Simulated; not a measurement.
# AlH9O3Si3: molecular dynamics

The plan is to follow the molecule's vibrations and see whether its bonds hold. The start is relaxed first. Runs: 150 steps of 0.5 fs under a Langevin thermostat at 300 K; 150 steps of 0.5 fs under a Nosé-Hoover thermostat at 700 K.

Method: RKS PBE0-D4/STO-3G.

## 1. The starting structure

Bond lengths (14 of 15 bonds, heavy atoms first): Al1–O2 1.780 Å, O2–Si3 1.680 Å, Al1–O7 1.780 Å, O7–Si8 1.680 Å, Al1–O12 1.780 Å, O12–Si13 1.680 Å, Si3–H4 1.460 Å, Si3–H5 1.460 Å, Si3–H6 1.460 Å, Si8–H9 1.460 Å, Si8–H10 1.460 Å, Si8–H11 1.460 Å, Si13–H14 1.460 Å, Si13–H15 1.460 Å. Angles (14 of 24 angles, heavy atoms first): Al1–O2–Si3 125.0°, O2–Al1–O7 120.0°, O2–Al1–O12 120.0°, O7–Al1–O12 120.0°, Al1–O7–Si8 125.0°, Al1–O12–Si13 125.0°, O2–Si3–H4 109.5°, O2–Si3–H5 109.5°, O2–Si3–H6 109.5°, O7–Si8–H9 109.5°, O7–Si8–H10 109.5°, O7–Si8–H11 109.5°, O12–Si13–H14 109.5°, O12–Si13–H15 109.5°.

Coordinates:

```xyz
16

Al    0.0000    0.0000    0.0000
O     0.0000    0.0000    1.7800
Si   -1.3147   -0.4067    2.7436
H    -2.2390   -1.2403    1.9804
H    -0.8506   -1.1432    3.9157
H    -1.9987    0.8095    3.1733
O     1.5415    0.0000   -0.8900
Si    2.3874   -1.3760   -1.3520
H     1.4599   -2.3514   -1.9176
H     3.3882   -1.0195   -2.3535
H     3.0504   -1.9546   -0.1870
O    -1.5415    0.0000   -0.8900
Si   -2.6907   -1.2238   -0.8267
H    -2.2881   -2.2198    0.1620
H    -3.9833   -0.6595   -0.4496
H    -2.8007   -1.8572   -2.1376
```

## 2. Relaxing the start

File input.yaml:

```yaml
crystal:
  periodic: [false, false, false]
  atoms:
    - { symbol: Al, position_ang: [0.0, 0.0, 0.0] }
    - { symbol: O, position_ang: [0.0, 0.0, 1.78] }
    - { symbol: Si, position_ang: [-1.3147, -0.4067, 2.7436] }
    - { symbol: H, position_ang: [-2.239, -1.2403, 1.9804] }
    - { symbol: H, position_ang: [-0.8506, -1.1432, 3.9157] }
    - { symbol: H, position_ang: [-1.9987, 0.8095, 3.1733] }
    - { symbol: O, position_ang: [1.5415, 0.0, -0.89] }
    - { symbol: Si, position_ang: [2.3874, -1.376, -1.352] }
    - { symbol: H, position_ang: [1.4599, -2.3514, -1.9176] }
    - { symbol: H, position_ang: [3.3882, -1.0195, -2.3535] }
    - { symbol: H, position_ang: [3.0504, -1.9546, -0.187] }
    - { symbol: O, position_ang: [-1.5415, 0.0, -0.89] }
    - { symbol: Si, position_ang: [-2.6907, -1.2238, -0.8267] }
    - { symbol: H, position_ang: [-2.2881, -2.2198, 0.162] }
    - { symbol: H, position_ang: [-3.9833, -0.6595, -0.4496] }
    - { symbol: H, position_ang: [-2.8007, -1.8572, -2.1376] }
basis:
  gaussian: { orbitals: STO-3G }
hamiltonian:
  xc: pbe0
  dispersion: d4
relax:
  f_tol: 0.02
  max_steps: 40
```

On the command line:

```bash
$ dft run input.yaml --threads 1 --pin off --max-ram 2048MiB --backend cpu --events-out ev --progress --plain --runs-dir out
```

The program printed, cut to the lines that bear on the results:

```text
Warning: RAYON_NUM_THREADS=1 ignored (pool sized by the plan → 1); use --threads N
[...]
Functional definition: PBE0
[...]
807 factors; integrals over basis functions are off by at most 1.1e-5 eV
[...]
mean field -36063.77149268 eV, -1325.3191574535 hartree, gradient 3.7e-5 eV, S^2 0.000000; 0 other end points of the search recorded, 0 dependent functions left out
[...]
reference -36063.77151496 eV, -1325.3191582725 hartree; 44, 44 occupied and 16, 16 virtual orbitals, 807 factors
relax step   1: F+E_penalty+E_count = -36064.14862601 eV  Δ(F+E_penalty+E_count) = +0.000e0 eV  max|allowed force component| = 2.734e0 eV/Å  Δτ_max = 0.0000 Å  (23 SCF iters, accepted)
[...]
relax step   5: F+E_penalty+E_count = -36064.93338496 eV  Δ(F+E_penalty+E_count) = -3.101e-2 eV  max|allowed force component| = 1.123e-1 eV/Å  Δτ_max = 0.1937 Å  (28 SCF iters, accepted)
[...]
relax step   9: F+E_penalty+E_count = -36065.05021343 eV  Δ(F+E_penalty+E_count) = -1.912e-2 eV  max|allowed force component| = 3.383e-1 eV/Å  Δτ_max = 0.1949 Å  (26 SCF iters, accepted)
[...]
relax step  13: F+E_penalty+E_count = -36065.15499000 eV  Δ(F+E_penalty+E_count) = -2.020e-2 eV  max|allowed force component| = 1.743e-1 eV/Å  Δτ_max = 0.1950 Å  (26 SCF iters, accepted)
[...]
relax step  17: F+E_penalty+E_count = -36065.19986229 eV  Δ(F+E_penalty+E_count) = -6.224e-3 eV  max|allowed force component| = 2.482e-1 eV/Å  Δτ_max = 0.1951 Å  (25 SCF iters, accepted)
relax step  18: F+E_penalty+E_count = -36065.20838580 eV  Δ(F+E_penalty+E_count) = -8.524e-3 eV  max|allowed force component| = 1.568e-1 eV/Å  Δτ_max = 0.0555 Å  (23 SCF iters, accepted)
relax step  19: F+E_penalty+E_count = -36065.21699772 eV  Δ(F+E_penalty+E_count) = -8.612e-3 eV  max|allowed force component| = 2.350e-2 eV/Å  Δτ_max = 0.1207 Å  (21 SCF iters, accepted)
```

## 3. The log goes on: start relaxed

Output, continued, cut to the lines that bear on the results:

```text
relax step  20: F+E_penalty+E_count = -36065.21842978 eV  Δ(F+E_penalty+E_count) = -1.432e-3 eV  max|allowed force component| = 2.783e-1 eV/Å  Δτ_max = 0.1996 Å  (24 SCF iters, accepted)
[...]
relax step  22: F+E_penalty+E_count = -36065.22752791 eV  Δ(F+E_penalty+E_count) = -3.015e-3 eV  max|allowed force component| = 1.852e-2 eV/Å  Δτ_max = 0.0871 Å  (21 SCF iters, accepted)
[...]
relax step  24: F+E_penalty+E_count = -36065.22959071 eV  Δ(F+E_penalty+E_count) = -2.063e-3 eV  max|allowed force component| = 5.170e-2 eV/Å  Δτ_max = 0.0959 Å  (21 SCF iters, accepted)
[...]
relax step  26: F+E_penalty+E_count = -36065.23101689 eV  Δ(F+E_penalty+E_count) = -1.091e-3 eV  max|allowed force component| = 5.276e-2 eV/Å  Δτ_max = 0.0082 Å  (20 SCF iters, accepted)
[...]
Atom 6 at     0.430009    -1.235965    -1.194990 Å, force    -0.007254    -0.000577    -0.008176 eV/Å
Atom 7 at     2.103842    -1.382980    -1.043703 Å, force     0.004950    -0.001318     0.003808 eV/Å
Atom 8 at     2.487240    -2.473245    -0.167666 Å, force     0.000029     0.004748    -0.003830 eV/Å
Atom 9 at     2.637858    -1.651242    -2.360029 Å, force     0.000130     0.001303     0.004876 eV/Å
Atom 10 at     2.723753    -0.172491    -0.540204 Å, force    -0.000950    -0.005126    -0.003050 eV/Å
Atom 11 at    -2.162141    -0.766147     0.043776 Å, force    -0.000089    -0.001119    -0.005296 eV/Å
Atom 12 at    -2.892614    -0.946497    -1.466679 Å, force     0.001172    -0.001399     0.002239 eV/Å
Atom 13 at    -2.663696    -2.258489    -2.040131 Å, force     0.000085     0.001401    -0.000078 eV/Å
Atom 14 at    -4.316325    -0.774898    -1.285246 Å, force     0.000352     0.001188    -0.000506 eV/Å
Atom 15 at    -2.434964     0.040602    -2.425187 Å, force    -0.000911    -0.000764     0.000664 eV/Å
Dipole moment:    -0.000834     0.000008    -0.000906 e Å
```

Wall time 2.7 min (1 thread of Intel Xeon Platinum 8259CL at 2.50GHz (Skylake/Cascade Lake), shared host); peak memory 0.2 GiB.

The steps of the relaxation, one in 2:

| step | energy from step 1 (eV) | largest force component (eV/Å) |
| --- | --- | --- |
| 1 | 0.0000 | 2.7341 |
| 3 | -0.6926 | 0.5262 |
| 5 | -0.7848 | 0.1123 |
| 7 | -0.8447 | 0.1180 |
| 9 | -0.9016 | 0.3383 |
| 11 | -0.9472 | 0.3064 |
| 13 | -1.0064 | 0.1743 |
| 15 | -1.0291 | 0.1579 |
| 17 | -1.0512 | 0.2482 |
| 19 | -1.0684 | 0.0235 |
| 21 | -1.0759 | 0.0645 |
| 23x | -1.0766 | 0.2716 |
| 25 | -1.0813 | 0.1204 |
| 27 | -1.0829 | 0.0021 |
| 29 | -1.0832 | 0.0252 |
| 30 | -1.0832 | 0.0096 |

Step 1 is the start. 1 step was tried and not accepted (23; marked x where the table lists them).

After: Bond lengths (14 of 15 bonds, heavy atoms first): Al1–O2 1.680 Å, O2–Si3 1.687 Å, Al1–O7 1.680 Å, O7–Si8 1.687 Å, Al1–O12 1.680 Å, O12–Si13 1.687 Å, Si3–H4 1.450 Å, Si3–H5 1.445 Å, Si3–H6 1.450 Å, Si8–H9 1.450 Å, Si8–H10 1.446 Å, Si8–H11 1.450 Å, Si13–H14 1.450 Å, Si13–H15 1.445 Å. Angles (14 of 24 angles, heavy atoms first): Al1–O2–Si3 119.3°, O2–Al1–O7 119.9°, O2–Al1–O12 120.0°, O7–Al1–O12 120.1°, Al1–O7–Si8 119.3°, Al1–O12–Si13 119.2°, O2–Si3–H4 112.5°, O2–Si3–H5 107.5°, O2–Si3–H6 112.5°, O7–Si8–H9 112.5°, O7–Si8–H10 107.5°, O7–Si8–H11 112.5°, O12–Si13–H14 112.5°, O12–Si13–H15 107.5°.

## 4. Run 1

150 steps of 0.5 fs under a Langevin thermostat at 300 K, from the relaxed start.

File input.yaml:

```yaml
crystal:
  periodic: [false, false, false]
  atoms:
    - { symbol: Al, position_ang: [-0.493605, -0.914949, 0.170745] }
    - { symbol: O, position_ang: [0.253739, -0.742431, 1.665327] }
    - { symbol: Si, position_ang: [-0.688286, -0.415944, 3.026425] }
    - { symbol: H, position_ang: [-1.654007, -1.463199, 3.296771] }
    - { symbol: H, position_ang: [0.203062, -0.318861, 4.160178] }
    - { symbol: H, position_ang: [-1.413765, 0.834236, 2.911615] }
    - { symbol: O, position_ang: [0.430009, -1.235965, -1.19499] }
    - { symbol: Si, position_ang: [2.103842, -1.38298, -1.043703] }
    - { symbol: H, position_ang: [2.48724, -2.473245, -0.167666] }
    - { symbol: H, position_ang: [2.637858, -1.651242, -2.360029] }
    - { symbol: H, position_ang: [2.723753, -0.172491, -0.540204] }
    - { symbol: O, position_ang: [-2.162141, -0.766147, 0.043776] }
    - { symbol: Si, position_ang: [-2.892614, -0.946497, -1.466679] }
    - { symbol: H, position_ang: [-2.663696, -2.258489, -2.040131] }
    - { symbol: H, position_ang: [-4.316325, -0.774898, -1.285246] }
    - { symbol: H, position_ang: [-2.434964, 0.040602, -2.425187] }
basis:
  gaussian: { orbitals: STO-3G }
hamiltonian:
  xc: pbe0
  dispersion: d4
md:
  timestep: 0.5
  n_steps: 150
  ensemble: nvt_langevin
  temperature: 300.0
  initial_velocities: maxwell_boltzmann
  seed: 943456
  friction: 0.5
```

On the command line:

```bash
$ dft run input.yaml --threads 1 --pin off --max-ram 2048MiB --backend cpu --events-out ev --progress --plain --runs-dir out
```

The program printed, cut to the lines that bear on the results:

```text
Warning: RAYON_NUM_THREADS=1 ignored (pool sized by the plan → 1); use --threads N
[...]
[... 1 set-up line as earlier in the session ...]
[...]
815 factors; integrals over basis functions are off by at most 1.8e-5 eV
[...]
mean field -36064.85561793 eV, -1325.3589983219 hartree, gradient 3.0e-5 eV, S^2 0.000000; 0 other end points of the search recorded, 0 dependent functions left out
[...]
reference -36064.85564085 eV, -1325.3589991639 hartree; 44, 44 occupied and 16, 16 virtual orbitals, 815 factors
md step     0: t =     0.00 fs  T =   281.2 K  F+E_penalty+E_count = -36065.23186392 eV  E_kin = 0.581670 eV  (21 SCF iters)
[...]
md step    19: t =     9.50 fs  T =   313.0 K  F+E_penalty+E_count = -36064.98135470 eV  E_kin = 0.647361 eV  (25 SCF iters)
[...]
md step    38: t =    19.00 fs  T =   309.9 K  F+E_penalty+E_count = -36064.86775541 eV  E_kin = 0.640866 eV  (23 SCF iters)
[...]
md step    57: t =    28.50 fs  T =   276.4 K  F+E_penalty+E_count = -36064.90980400 eV  E_kin = 0.571695 eV  (24 SCF iters)
[...]
md step    74: t =    37.00 fs  T =   256.0 K  F+E_penalty+E_count = -36065.05056351 eV  E_kin = 0.529410 eV  (22 SCF iters)
md step    75: t =    37.50 fs  T =   234.5 K  F+E_penalty+E_count = -36065.02793469 eV  E_kin = 0.484881 eV  (25 SCF iters)
```

## 5. The log goes on: dynamics from the start

Output, continued, cut to the lines that bear on the results:

```text
md step    76: t =    38.00 fs  T =   203.6 K  F+E_penalty+E_count = -36064.99801391 eV  E_kin = 0.421033 eV  (25 SCF iters)
[...]
md step    94: t =    47.00 fs  T =   339.5 K  F+E_penalty+E_count = -36064.87773329 eV  E_kin = 0.702040 eV  (24 SCF iters)
[...]
md step   112: t =    56.00 fs  T =   280.0 K  F+E_penalty+E_count = -36064.77925249 eV  E_kin = 0.579005 eV  (24 SCF iters)
[...]
md step   130: t =    65.00 fs  T =   224.1 K  F+E_penalty+E_count = -36064.77418071 eV  E_kin = 0.463413 eV  (25 SCF iters, 3 dispersion substeps)
[...]
md step   148: t =    74.00 fs  T =   251.8 K  F+E_penalty+E_count = -36064.83209462 eV  E_kin = 0.520737 eV  (25 SCF iters, 3 dispersion substeps)
[...]
md step   149: t =    74.50 fs  T =   224.3 K  F+E_penalty+E_count = -36064.83813810 eV  E_kin = 0.463988 eV  (24 SCF iters, 3 dispersion substeps)
[...]
Atom 6 at     0.409693    -1.245208    -1.153799 Å, force     0.845643    -0.280810    -1.568146 eV/Å
Atom 7 at     2.096516    -1.320430    -1.067481 Å, force    -1.668636     0.610269     1.755174 eV/Å
Atom 8 at     2.426763    -2.428751    -0.235958 Å, force     0.482794    -0.363092     0.506731 eV/Å
Atom 9 at     2.708836    -1.521372    -2.280964 Å, force     0.636802    -0.310576    -2.046232 eV/Å
Atom 10 at     2.577402    -0.067954    -0.546629 Å, force     0.356432     0.087190     0.241849 eV/Å
Atom 11 at    -2.154164    -0.729801     0.072960 Å, force    -0.883961    -0.012268    -0.813100 eV/Å
Atom 12 at    -2.941437    -0.945322    -1.416666 Å, force    -0.706605     0.589286     0.327605 eV/Å
Atom 13 at    -2.801008    -2.252992    -2.002910 Å, force     0.031510    -0.311627     0.147409 eV/Å
Atom 14 at    -4.318848    -0.649688    -1.105202 Å, force    -0.199227    -0.387529    -0.020370 eV/Å
Atom 15 at    -2.684087    -0.017322    -2.494198 Å, force     0.594818     0.176213     0.116490 eV/Å
Dipole moment:     0.111326    -0.106703    -0.155055 e Å
```

Run time: 13 min. Hardware: 1 thread of Intel Xeon Platinum 8259CL at 2.50GHz (Skylake/Cascade Lake), shared host; peak memory 0.2 GiB.

## 6. The trajectory

The trajectory, every 6 steps (energies from step 0):

| time (fs) | T (K) | potential energy change (meV/atom) |
| --- | --- | --- |
| 0.0 | 281 | 0.0 |
| 3.0 | 173 | 10.2 |
| 6.0 | 399 | 16.3 |
| 9.0 | 303 | 17.3 |
| 12.0 | 295 | 26.2 |
| 15.0 | 303 | 28.0 |
| 18.0 | 323 | 24.5 |
| 21.0 | 438 | 11.3 |
| 24.0 | 261 | 18.4 |
| 27.0 | 272 | 16.3 |
| 30.0 | 189 | 21.6 |
| 33.0 | 288 | 14.5 |
| 36.0 | 181 | 10.3 |
| 39.0 | 322 | 15.1 |
| 42.0 | 262 | 19.8 |
| 45.0 | 348 | 20.5 |
| 48.0 | 311 | 22.3 |
| 51.0 | 267 | 25.6 |
| 54.0 | 381 | 26.5 |
| 57.0 | 307 | 26.7 |
| 60.0 | 307 | 35.1 |
| 63.0 | 362 | 27.3 |
| 66.0 | 265 | 25.9 |
| 69.0 | 372 | 29.1 |
| 72.0 | 285 | 28.8 |
| 75.0 | 250 | 25.4 |

time (fs), T (K) and a bar:
```
      0.0        281 ###########
      3.5        246 #######
      6.5        358 ###################
     10.0        233 ######
     13.0        190 #
     16.5        342 #################
     19.5        356 ###################
     23.0        297 #############
     26.0        207 ###
     29.5        193 ##
     32.5        249 ########
     36.0        181 
     39.0        322 ###############
     42.5        176 
     45.5        391 ######################
     49.0        394 #######################
     52.0        417 #########################
     55.5        398 #######################
     58.5        378 #####################
     62.0        465 ##############################
     65.0        224 #####
     68.5        354 ##################
     71.5        304 #############
     75.0        250 ########
```

## 7. Frames from the trajectory

Positions (Å) and forces (eV/Å):

```xyz
16
time_fs=12.5 T=297 dE=0.4576
Al   -0.465   -0.913    0.157   -3.055    0.348    0.282
O     0.232   -0.741    1.658    0.165   -0.303   -0.050
Si   -0.700   -0.427    3.011    0.381    0.373    1.730
H    -1.690   -1.451    3.460    0.719    0.572   -0.566
H     0.332   -0.267    4.079   -0.943   -0.221   -0.583
H    -1.378    0.865    2.915   -0.013   -0.361   -0.065
O     0.397   -1.234   -1.214    1.608   -0.447   -0.823
Si    2.103   -1.383   -1.062   -0.265    0.858    0.414
H     2.545   -2.361   -0.072   -0.220   -0.236   -0.542
H     2.709   -1.478   -2.363   -0.161   -0.721   -0.221
H     2.726   -0.170   -0.595   -0.238    0.330    0.267
O    -2.207   -0.748    0.053    2.182   -0.055    0.831
Si   -2.918   -0.938   -1.447    1.429   -0.895   -0.814
H    -2.638   -2.311   -1.971   -0.381    1.015    0.121
H    -4.288   -0.696   -1.320   -1.454   -0.104    0.238
H    -2.488    0.074   -2.389    0.247   -0.153   -0.216
16
time_fs=25.0 T=328 dE=0.2637
Al   -0.488   -0.885    0.158   -0.385   -0.036    0.385
O     0.238   -0.775    1.670   -0.154   -0.149   -0.266
Si   -0.696   -0.455    3.040    0.481    1.350   -0.476
H    -1.666   -1.437    3.380   -0.453   -0.598    0.068
H     0.311   -0.414    4.082   -0.344    0.221    0.225
H    -1.423    0.837    2.875    0.532   -0.768    0.348
O     0.411   -1.238   -1.206    0.209    0.235   -0.396
Si    2.088   -1.351   -1.077    0.546   -0.143    1.616
H     2.406   -2.544   -0.244    0.005    0.784   -0.496
H     2.675   -1.526   -2.356    0.083   -0.187   -0.764
H     2.785   -0.164   -0.502   -0.660   -0.725   -0.212
O    -2.167   -0.725    0.076   -0.478   -0.288   -0.817
Si   -2.924   -0.977   -1.447   -0.720    1.119   -0.071
H    -2.766   -2.291   -2.018    0.291   -0.247    0.082
H    -4.410   -0.794   -1.358    1.295   -0.012    0.246
H    -2.430    0.005   -2.443   -0.248   -0.556    0.530
16
time_fs=37.5 T=234 dE=0.2039
Al   -0.503   -0.873    0.155   -0.184   -0.174    0.172
O     0.209   -0.769    1.680   -0.093    0.004   -0.317
Si   -0.710   -0.457    3.064    0.033    0.142   -0.639
H    -1.613   -1.546    3.380    0.112   -0.036    0.139
H     0.285   -0.268    4.091   -0.205    0.015    0.309
H    -1.537    0.736    2.921    0.184   -0.090    0.139
O     0.407   -1.242   -1.219    0.189    0.105    0.021
Si    2.098   -1.354   -1.060   -0.350    1.661   -0.688
H     2.406   -2.430   -0.194    0.525   -0.674    0.488
H     2.716   -1.499   -2.375   -0.325   -0.334    0.304
H     2.672   -0.086   -0.569   -0.212   -0.634    0.106
O    -2.190   -0.740    0.062    0.159   -0.054   -0.753
Si   -2.943   -1.000   -1.455   -0.295   -1.571    0.940
H    -2.782   -2.425   -1.931   -0.028    1.361    0.330
H    -4.354   -0.775   -1.224    0.001   -0.103   -0.011
H    -2.585   -0.083   -2.480    0.489    0.383   -0.540
16
time_fs=50.0 T=279 dE=0.3812
Al   -0.496   -0.869    0.179   -0.143   -0.516   -2.060
O     0.183   -0.742    1.659    0.585    0.302    1.149
Si   -0.718   -0.437    3.053    1.927   -0.577    0.185
H    -1.547   -1.581    3.308   -0.269   -0.194    0.378
H     0.340   -0.266    4.096   -1.118   -0.062   -0.503
H    -1.540    0.716    2.944   -0.427    0.693    0.072
O     0.422   -1.268   -1.210   -1.185    0.132    0.152
Si    2.083   -1.345   -1.088    0.584   -0.186    2.053
H     2.494   -2.419   -0.165   -0.147    0.376   -0.388
H     2.836   -1.557   -2.274   -0.145   -0.055   -0.878
H     2.540   -0.107   -0.491    0.278    0.067   -0.080
O    -2.169   -0.739    0.055    0.658    0.292    0.114
Si   -2.938   -0.970   -1.413   -0.669   -0.734    1.363
H    -2.800   -2.316   -1.850    0.114   -0.685   -0.336
H    -4.310   -0.769   -1.072   -0.579    0.116   -0.223
H    -2.610   -0.144   -2.490    0.539    1.032   -1.000
16
time_fs=62.5 T=421 dE=0.4485
Al   -0.512   -0.903    0.153    0.874   -0.074    0.310
O     0.219   -0.728    1.642    0.393   -0.221    0.124
Si   -0.715   -0.448    2.998   -0.130    2.579    1.109
H    -1.532   -1.578    3.393   -0.045    0.034   -0.007
H     0.152   -0.004    4.134   -0.443   -0.849   -0.860
H    -1.534    0.814    2.814    0.344   -1.461    0.034
O     0.420   -1.258   -1.165   -0.002   -0.260   -1.017
Si    2.093   -1.333   -1.089    0.068   -0.350    1.693
H     2.490   -2.476   -0.199   -0.092    0.944   -0.694
H     2.672   -1.588   -2.395   -0.090    0.293    0.063
H     2.507   -0.060   -0.449    0.366   -0.715   -0.593
O    -2.146   -0.724    0.037   -0.921    0.322   -0.649
Si   -2.947   -0.960   -1.433   -0.327   -1.183   -0.314
H    -2.854   -2.383   -1.857    0.069    0.848    0.233
H    -4.321   -0.728   -1.100   -0.398    0.111   -0.076
H    -2.667   -0.161   -2.633    0.335   -0.017    0.645
16
time_fs=75.0 T=250 dE=0.4062
Al   -0.512   -0.902    0.151    0.514    0.179    1.357
O     0.198   -0.710    1.663    0.620   -0.497   -1.564
Si   -0.715   -0.454    2.996   -0.217    1.959    1.406
H    -1.548   -1.531    3.416   -0.231   -0.637    0.165
H     0.253   -0.082    4.015   -0.234   -0.401    0.165
H    -1.570    0.733    2.910    0.059   -0.400   -0.177
O     0.410   -1.245   -1.154    0.846   -0.281   -1.568
Si    2.096   -1.320   -1.067   -1.669    0.610    1.755
H     2.427   -2.429   -0.236    0.483   -0.363    0.507
H     2.709   -1.521   -2.281    0.637   -0.311   -2.046
H     2.577   -0.068   -0.547    0.356    0.087    0.242
O    -2.154   -0.730    0.073   -0.884   -0.012   -0.813
Si   -2.941   -0.945   -1.417   -0.707    0.589    0.328
H    -2.801   -2.253   -2.003    0.032   -0.312    0.147
H    -4.319   -0.650   -1.105   -0.199   -0.388   -0.020
H    -2.684   -0.017   -2.494    0.595    0.176    0.117
```

On run 1: Against a set 300 K the second half averages 303 K with a spread of 65 K. A friction of 0.5 per fs wipes out velocities within 2 fs: the temperature is held, but the motion is overdamped and says nothing of rates. The bonds all hold.

(Part 1 of 2 ends here.)
